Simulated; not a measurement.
# A workflow on Si2H4OF2 (SMILES O[SiH](F)[SiH2]F)

Aim: a geometry optimisation (singlet Si2H4OF2, wB97X-V/def2-SVP), then a geometry optimisation (doublet [Si2H4OF2]+, U-wB97X-V/def2-SVP), then a geometry optimisation (doublet [Si2H4OF2]−, U-wB97X-V/def2-SVP), then a geometry optimisation (doublet Si2H3OF2, U-wB97X-V/def2-SVP), then a structure relaxation (doublet Si2H4OF, U-wB97X-V/def2-SVP), then a structure relaxation (doublet Si2H3F2, U-wB97X-V/def2-SVP), then a structure relaxation (doublet OH, U-wB97X-V/def2-SVP) of F2H4OSi2 and its partners. 

Program for the calculation: unnamed code.

### 1 The system as given

The species is Si2H4OF2 (9 atoms), meant as a singlet with charge 0. SMILES: `O[SiH](F)[SiH2]F`. The shape is that of a PBE0-D4/def2-TZVP optimisation. This is one conformer, not always the lowest. The run starts from this shape.

Bond lengths: O1–Si2 1.634 Å, Si2–F3 1.601 Å, Si2–Si4 2.358 Å, Si4–F5 1.612 Å, O1–H6 0.959 Å, Si2–H7 1.480 Å, Si4–H8 1.485 Å, Si4–H9 1.487 Å. Some angles: O1–Si2–F3 110.8°, O1–Si2–Si4 109.5°, F3–Si2–Si4 107.8°, Si2–Si4–F5 106.0°, O1–Si2–H7 106.2°, F3–Si2–H7 107.1°, Si4–Si2–H7 115.4°, Si2–O1–H6 118.4°, Si2–Si4–H8 114.0°, Si2–Si4–H9 111.6°.

### 2 A geometry optimisation at wB97X-V/def2-SVP (paw set gaussian, start density atoms) (run 1)

molecule.yaml

```yaml
crystal:
  periodic: [false, false, false]
  atoms:
    - symbol: O
      position_ang: [0.844300, 1.766700, -0.485000]
    - symbol: Si
      position_ang: [0.969400, 0.137800, -0.453100]
    - symbol: F
      position_ang: [0.986700, -0.459700, -1.938500]
    - symbol: Si
      position_ang: [-0.894000, -0.772400, 0.668300]
    - symbol: F
      position_ang: [-2.133900, 0.202600, 0.333800]
    - symbol: H
      position_ang: [-0.014200, 2.154900, -0.665100]
    - symbol: H
      position_ang: [2.284600, -0.163900, 0.153800]
    - symbol: H
      position_ang: [-1.253000, -2.143900, 0.226600]
    - symbol: H
      position_ang: [-0.701500, -0.768300, 2.142300]
basis:
  gaussian: {orbitals: def2-SVP}
magnetization: {spin_polarized: false}
hamiltonian: {xc: {name: wB97X-V}}
relax: {}
```

Launch:

```console
$ dft run molecule.yaml --threads 1 --pin off --max-ram 3480MiB --events-out events.jsonl --progress --plain --runs-dir runs
```

Standard output:

```text
Warning: RAYON_NUM_THREADS=1 ignored (pool sized by the plan → 1); use --threads N
The last accepted step is kept in runs//last_step.txt (removed where the run ends without a failure and the disk answers)
[... 110 lines left out ...]
Total energy: -23289.15174177 eV, -855.8605405560 hartree
[... 9 lines left out ...]
Dipole moment:    -0.061622    -0.186514     0.298588 e Å
```

Run time: 2.5 min. Hardware: 1 thread of Arm Neoverse V2, shared host; peak memory 0.3 GiB.

The path in brief:

```
step  energy from the first frame kept (eV)  largest force (eV/Å)
   1                                 0.0000                1.0384
   2                                -0.0295                0.5918
   3                                -0.0411                0.1213
   4                                -0.0426                0.0913
   5                                -0.0436                0.0580
   6                                -0.0459                0.0466
   7                                -0.0470                0.1259
   8                                -0.0475                0.0923
   9                                -0.0479                0.0298
  10                                -0.0481                0.0347
  11                                -0.0482                0.0266
  12                                -0.0483                0.0133
```

After the run. Bond lengths: O1–Si2 1.654 Å, Si2–F3 1.629 Å, Si2–Si4 2.343 Å, Si4–F5 1.647 Å, O1–H6 0.967 Å, Si2–H7 1.481 Å, Si4–H8 1.488 Å, Si4–H9 1.490 Å. Some angles: O1–Si2–F3 111.3°, O1–Si2–Si4 103.4°, F3–Si2–Si4 108.0°, Si2–Si4–F5 99.6°, O1–Si2–H7 108.4°, F3–Si2–H7 107.0°, Si4–Si2–H7 118.8°, Si2–O1–H6 115.1°, Si2–Si4–H8 116.1°, Si2–Si4–H9 114.0°.

### 3 The doublet cation: a structure relaxation at U-wB97X-V/def2-SVP (paw set gaussian, start density atoms) (run 2)

input.yaml

```yaml
crystal:
  periodic: [false, false, false]
  atoms:
    - {symbol: O, position_ang: [0.844300, 1.766700, -0.485000]}
    - {symbol: Si, position_ang: [0.969400, 0.137800, -0.453100]}
    - {symbol: F, position_ang: [0.986700, -0.459700, -1.938500]}
    - {symbol: Si, position_ang: [-0.894000, -0.772400, 0.668300]}
    - {symbol: F, position_ang: [-2.133900, 0.202600, 0.333800]}
    - {symbol: H, position_ang: [-0.014200, 2.154900, -0.665100]}
    - {symbol: H, position_ang: [2.284600, -0.163900, 0.153800]}
    - {symbol: H, position_ang: [-1.253000, -2.143900, 0.226600]}
    - {symbol: H, position_ang: [-0.701500, -0.768300, 2.142300]}
basis:
  gaussian:
    orbitals: def2-SVP
magnetization:
  spin_polarized: true
  initial_magnetization: 1
total_charge: 1
hamiltonian:
  xc: {name: wB97X-V}
relax: {}
```

Launch:

```console
$ dft run input.yaml --threads 1 --pin off --max-ram 3480MiB --events-out events.jsonl --progress --plain --runs-dir runs
```

Standard output, shortened:

```text
Warning: RAYON_NUM_THREADS=1 ignored (pool sized by the plan → 1); use --threads N
[... 1 set-up line as earlier in the session ...]
[... 132 lines left out ...]
Total energy: -23279.52999822 eV, -855.5069480023 hartree
[... 9 lines left out ...]
Dipole moment:     0.265321    -0.171693     0.494305 e Å
```

Wall time 4.9 min (1 thread of Arm Neoverse V2, shared host); peak memory 0.46 GiB.

The path in brief:

```
step  energy from the first frame kept (eV)  largest force (eV/Å)
   1                                 0.0000                4.0343
   2                                -0.7376                1.9061
   3                                -0.8780                0.7547
   4                                -0.9138                0.4090
   5                                -0.9243                0.8131
   6                                -0.9438                0.2767
   7                                -0.9513                0.2043
   8                                -0.9532                0.1751
   9                                -0.9541                0.1858
  10                                -0.9534                0.1755
  11                                -0.9559                0.0768
  12                                -0.9564                0.0139
  13                                -0.9566                0.0280
  14                                -0.9566                0.0173
  15                                -0.9566                0.0082
```

After the run. Bond lengths: O1–Si2 1.602 Å, Si2–F3 1.592 Å, Si2–Si4 2.609 Å, Si4–F5 1.601 Å, O1–H6 0.970 Å, Si2–H7 1.473 Å, Si4–H8 1.477 Å, Si4–H9 1.476 Å. Some angles: O1–Si2–F3 118.2°, O1–Si2–Si4 99.3°, F3–Si2–Si4 98.7°, Si2–Si4–F5 95.2°, O1–Si2–H7 115.5°, F3–Si2–H7 115.8°, Si4–Si2–H7 104.8°, Si2–O1–H6 130.1°, Si2–Si4–H8 103.0°, Si2–Si4–H9 103.1°.

### 4 The doublet anion: a geometry optimisation at U-wB97X-V/def2-SVP (paw set gaussian, start density atoms) (run 3)

input.yaml: that of step 3 with these lines changed.

```diff
@@ -13,10 +13,6 @@
 basis:
-  gaussian:
-    orbitals: def2-SVP
-magnetization:
-  spin_polarized: true
-  initial_magnetization: 1
-total_charge: 1
-hamiltonian:
-  xc: {name: wB97X-V}
+  gaussian: {orbitals: def2-SVP}
+total_charge: -1
+magnetization: {spin_polarized: true, initial_magnetization: 1}
+hamiltonian: {xc: {name: wB97X-V}}
 relax: {}
```

Launch:

```console
$ dft run input.yaml --threads 1 --pin off --max-ram 3480MiB --events-out events.jsonl --progress --plain --runs-dir runs
```

Standard output, shortened:

```text
Warning: RAYON_NUM_THREADS=1 ignored (pool sized by the plan → 1); use --threads N
[... 1 set-up line as earlier in the session ...]
[... 119 lines left out ...]
Total energy: -23288.80255198 eV, -855.8477080680 hartree
[... 9 lines left out ...]
Dipole moment:     0.051301     0.179436    -0.078053 e Å
```

Run time: 4.9 min. Hardware: 1 thread of Arm Neoverse V2, shared host; peak memory 0.47 GiB.

The path in brief:

```
step  energy from the first frame kept (eV)  largest force (eV/Å)
   1                                 0.0000                4.2814
   2                                -0.5938                1.5118
   3                                -0.8118                0.8962
   4                                -0.9798                1.5836
   5                                -1.0549                1.0663
   6                                -1.0820                0.6285
   7                                -1.0991                0.2473
   8                                -1.1079                0.1266
   9                                -1.1124                0.0721
  10                                -1.1134                0.0523
  11                                -1.1137                0.0208
  12                                -1.1136                0.0370
  13                                -1.1137                0.0112
```

After the run. Bond lengths: O1–Si2 1.700 Å, Si2–F3 1.665 Å, Si2–Si4 2.382 Å, Si4–F5 1.707 Å, O1–H6 0.968 Å, Si2–H7 1.527 Å, Si4–H8 1.515 Å, Si4–H9 1.518 Å. Some angles: O1–Si2–F3 106.9°, O1–Si2–Si4 103.8°, F3–Si2–Si4 106.1°, Si2–Si4–F5 146.5°, O1–Si2–H7 98.2°, F3–Si2–H7 99.8°, Si4–Si2–H7 139.0°, Si2–O1–H6 106.7°, Si2–Si4–H8 101.5°, Si2–Si4–H9 99.7°.

### 5 Si2H3OF2: a structure relaxation at U-wB97X-V/def2-SVP (paw set gaussian, start density atoms) (run 4)

molecule.yaml

```yaml
crystal:
  periodic: [false, false, false]
  atoms:
    - {symbol: O, position_ang: [0.844300, 1.766700, -0.485000]}
    - {symbol: Si, position_ang: [0.969400, 0.137800, -0.453100]}
    - {symbol: F, position_ang: [0.986700, -0.459700, -1.938500]}
    - {symbol: Si, position_ang: [-0.894000, -0.772400, 0.668300]}
    - {symbol: F, position_ang: [-2.133900, 0.202600, 0.333800]}
    - {symbol: H, position_ang: [-0.014200, 2.154900, -0.665100]}
    - {symbol: H, position_ang: [-1.253000, -2.143900, 0.226600]}
    - {symbol: H, position_ang: [-0.701500, -0.768300, 2.142300]}
basis:
  gaussian: {orbitals: def2-SVP}
magnetization: {spin_polarized: true, initial_magnetization: 1}
hamiltonian: {xc: {name: wB97X-V}}
relax: {}
```

Launch:

```console
$ dft run molecule.yaml --threads 1 --pin off --max-ram 3480MiB --events-out events.jsonl --progress --plain --runs-dir runs
```

Standard output, shortened:

```text
Warning: RAYON_NUM_THREADS=1 ignored (pool sized by the plan → 1); use --threads N
[... 1 set-up line as earlier in the session ...]
[... 262 lines left out ...]
Total energy: -23271.36759626 eV, -855.2069852629 hartree
[... 8 lines left out ...]
Dipole moment:     0.438740     0.083152     0.121832 e Å
```

Wall time 9.3 min (1 thread of Arm Neoverse V2, shared host); peak memory 0.42 GiB.

The path in brief:

```
step  energy from the first frame kept (eV)  largest force (eV/Å)
   1                                 0.0000                1.4070
   3                                -0.0515                0.3149
   5                                -0.0561                0.0743
   7                                -0.0347                1.6479
   9                                -0.0692                0.6182
  11                                -0.0748                1.1696
  13                                -0.0962                0.1992
  15                                -0.1112                0.3073
  17                                -0.1165                0.1066
  19                                -0.1148                0.2361
  21                                -0.1275                0.0687
  23                                -0.1293                0.1071
  25                                -0.1305                0.2520
  27                                -0.1315                0.1292
  29                                -0.1318                0.0226
  31                                -0.1319                0.0111
  33                                -0.1319                0.0026
```

After the run. Bond lengths: O1–Si2 1.661 Å, Si2–F3 1.638 Å, Si2–Si4 2.360 Å, Si4–F5 1.631 Å, O1–H6 0.965 Å, Si4–H7 1.489 Å, Si4–H8 1.488 Å. Angles: O1–Si2–F3 108.7°, O1–Si2–Si4 106.4°, F3–Si2–Si4 109.7°, Si2–Si4–F5 112.6°, Si2–O1–H6 119.7°, Si2–Si4–H7 108.8°, Si2–Si4–H8 108.4°, F5–Si4–H7 108.3°, F5–Si4–H8 108.6°, H7–Si4–H8 110.2°.

(Continued in part 2 of 2.)
